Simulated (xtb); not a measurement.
# CH5AlInN (SMILES [CH2]1[NH][InH][AlH]1) at GFN1-xTB

Aim: the vertical singlet–triplet gap of CH5AlInN at GFN1-xTB, from 2 runs. 

The calculation is run with xtb 6.7.1.

17 further runs of the same task are left out: 17 set aside as unsound or not needed.

## (1) The structure to begin with

CH5AlInN: 9 atoms, total charge 0, spin state singlet. SMILES: `[CH2]1[NH][InH][AlH]1`. Geometry: a GFN2-xTB relaxation, a rough one for these elements and not checked as a minimum.

Bond lengths: C1–N2 1.405 Å, N2–In3 2.276 Å, C1–Al4 2.122 Å, In3–Al4 2.827 Å, C1–H5 1.099 Å, C1–H6 1.098 Å, N2–H7 1.017 Å, In3–H8 1.894 Å, Al4–H9 1.597 Å. Some angles: C1–N2–In3 112.1°, N2–C1–Al4 104.4°, N2–In3–Al4 66.1°, C1–Al4–In3 75.8°, C1–N2–H7 110.5°, In3–N2–H7 108.4°, N2–C1–H5 110.2°, N2–C1–H6 115.3°, Al4–C1–H5 104.1°, Al4–C1–H6 113.5°.

## (2) Energy and forces at GFN1-xTB

Input file in.coord:

```
$coord angs
    -0.1403200     0.8932800    -0.6488500  C
     0.8025600    -0.1396700    -0.7866600  N
     0.5116100    -1.7762700     0.7678200  In
    -1.0332200     0.5433700     1.2441900  Al
    -0.9636200     0.7543700    -1.3637300  H
     0.2581000     1.9101200    -0.7642700  H
     1.7477500     0.2253600    -0.6955500  H
     1.0210100    -3.4457300     0.0337900  H
    -2.2038600     1.0351600     2.2132600  H
$end
```

Launch:

```
$ xtb in.coord --chrg 0 --json --grad --gfn 1 > run.log 2> xtb.err
```

Log:

```text
* xtb version 6.7.1
[...]
          :  # basis functions                  38          :
[...]
          :  # electrons                        20          :
[...]
          :  Hamiltonian                  GFN1-xTB          :
[...]
          :  net charge                          0          :
          :  unpaired electrons                  0          :
[...]
   *** convergence criteria satisfied after 11 iterations ***
[...]
         ::                     SUMMARY                     ::
         :::::::::::::::::::::::::::::::::::::::::::::::::::::
         :: total energy             -10.760280897635 Eh    ::
         :: gradient norm              0.052173095052 Eh/a0 ::
         :: HOMO-LUMO gap              2.457492036127 eV    ::
         ::.................................................::
         :: SCC energy               -10.830927377896 Eh    ::
         :: -> electrostatic           0.036341873167 Eh    ::
         :: repulsion energy           0.073323438963 Eh    ::
         :: dispersion energy         -0.002676958702 Eh    ::
         :: halogen bond corr.         0.000000000000 Eh    ::
         :: add. restraining           0.000000000000 Eh    ::
         :: total charge               0.000000000000 e     ::
         :::::::::::::::::::::::::::::::::::::::::::::::::::::
[...]
        10        2.0000           -0.3405290              -9.2663 (HOMO)
        11                         -0.2502178              -6.8088 (LUMO)
[...]
     #   Z sym  total        # sym  WBO       # sym  WBO       # sym  WBO
 ---------------------------------------------------------------------------
     1   6 C    3.967 --     2 N    1.223     6 H    0.942     5 H    0.928
                             4 Al   0.658
     2   7 N    3.112 --     1 C    1.223     7 H    0.948     3 In   0.505
                             4 Al   0.233
     3  49 In   1.860 --     8 H    0.709     4 Al   0.572     2 N    0.505
     4  13 Al   2.415 --     9 H    0.753     1 C    0.658     3 In   0.572
                             2 N    0.233
     5   1 H    1.022 --     1 C    0.928
     6   1 H    1.003 --     1 C    0.942
     7   1 H    0.977 --     2 N    0.948
     8   1 H    0.951 --     3 In   0.709
     9   1 H    0.956 --     4 Al   0.753
 ---------------------------------------------------------------------------
[...]
          | TOTAL ENERGY              -10.760280897635 Eh   |
          | GRADIENT NORM               0.052173095052 Eh/α |
          | HOMO-LUMO GAP               2.457492036127 eV   |
           -------------------------------------------------
[...]
```

Standard error:

```text
normal termination of xtb
```

Wall time 0.025 s (1 thread of Intel Xeon 6975P-C (Granite Rapids), shared host).

## (3) The triplet, same level

Input file geom.xyz:

```xyz
9

C     -0.140320     0.893280    -0.648850
N      0.802560    -0.139670    -0.786660
In     0.511610    -1.776270     0.767820
Al    -1.033220     0.543370     1.244190
H     -0.963620     0.754370    -1.363730
H      0.258100     1.910120    -0.764270
H      1.747750     0.225360    -0.695550
H      1.021010    -3.445730     0.033790
H     -2.203860     1.035160     2.213260
```

Launch:

```
$ xtb --gfn 1 --chrg 0 -u 2 --grad --json -- geom.xyz | tee run.log
```

Log:

```text
* xtb version 6.7.1
[...]
          :  # basis functions                  38          :
[...]
          :  # electrons                        20          :
[...]
          :  Hamiltonian                  GFN1-xTB          :
[...]
          :  net charge                          0          :
          :  unpaired electrons                  2          :
[...]
   *** convergence criteria satisfied after 12 iterations ***
[...]
         ::                     SUMMARY                     ::
         :::::::::::::::::::::::::::::::::::::::::::::::::::::
         :: total energy             -10.665787164806 Eh    ::
         :: gradient norm              0.088055970603 Eh/a0 ::
         :: HOMO-LUMO gap              1.348185085967 eV    ::
         ::.................................................::
         :: SCC energy               -10.736433645067 Eh    ::
         :: -> electrostatic           0.026938919404 Eh    ::
         :: repulsion energy           0.073323438963 Eh    ::
         :: dispersion energy         -0.002676958702 Eh    ::
         :: halogen bond corr.         0.000000000000 Eh    ::
         :: add. restraining           0.000000000000 Eh    ::
         :: total charge              -0.000000000000 e     ::
         :::::::::::::::::::::::::::::::::::::::::::::::::::::
[...]
        11        1.0000           -0.2509106              -6.8276 (HOMO)
        12                         -0.2013657              -5.4794 (LUMO)
[...]
     #   Z sym  total        # sym  WBO       # sym  WBO       # sym  WBO
 ---------------------------------------------------------------------------
     1   6 C    3.754 --     2 N    1.311     6 H    0.940     5 H    0.912
                             4 Al   0.551
     2   7 N    2.960 --     1 C    1.311     7 H    0.951     3 In   0.477
                             4 Al   0.119
     3  49 In   1.865 --     8 H    0.676     4 Al   0.650     2 N    0.477
     4  13 Al   2.358 --     9 H    0.783     3 In   0.650     1 C    0.551
                             8 H    0.137     2 N    0.119
     5   1 H    1.009 --     1 C    0.912
     6   1 H    1.002 --     1 C    0.940
     7   1 H    0.982 --     2 N    0.951
     8   1 H    0.863 --     3 In   0.676     4 Al   0.137
     9   1 H    0.865 --     4 Al   0.783
 ---------------------------------------------------------------------------
[...]
          | TOTAL ENERGY              -10.665787164806 Eh   |
          | GRADIENT NORM               0.088055970603 Eh/α |
          | HOMO-LUMO GAP               1.348185085967 eV   |
           -------------------------------------------------
[...]
```

Standard error:

```text
normal termination of xtb
```

Wall time 0.03 s (1 thread of Intel Xeon 6975P-C (Granite Rapids), shared host).

## (4) Results

Level: GFN1-xTB.

```
                                        quantity         value
                           singlet: total energy  -10.76028 Eh
                          singlet: dipole moment        3.31 D
                            singlet: HOMO energy      -9.27 eV
                            singlet: LUMO energy      -6.81 eV
                          singlet: HOMO–LUMO gap       2.46 eV
                      singlet: dispersion energy  -7.03 kJ/mol
               singlet: largest force on an atom    1.573 eV/Å
                           triplet: total energy  -10.66579 Eh
                          triplet: dipole moment        2.49 D
            triplet: HOMO energy (partly filled)      -6.83 eV
                            triplet: LUMO energy      -5.48 eV
                      triplet: dispersion energy  -7.03 kJ/mol
               triplet: largest force on an atom    2.251 eV/Å
vertical energy of the triplet above the singlet      2.571 eV
```

The method runs without spin polarisation, so open shells lack the exchange term that lowers high spin: such gaps come out too high and can have the wrong sign. The largest force (singlet) is 1.57 eV/Å: the shape isn't a stationary point for this species at this level. At this shape the triplet lies 2.57 eV (248 kJ/mol) above the singlet. Mulliken charges (singlet) run from -0.50 on N2 to +0.40 on In3. Mulliken charges (triplet) run from -0.42 on N2 to +0.36 on In3.
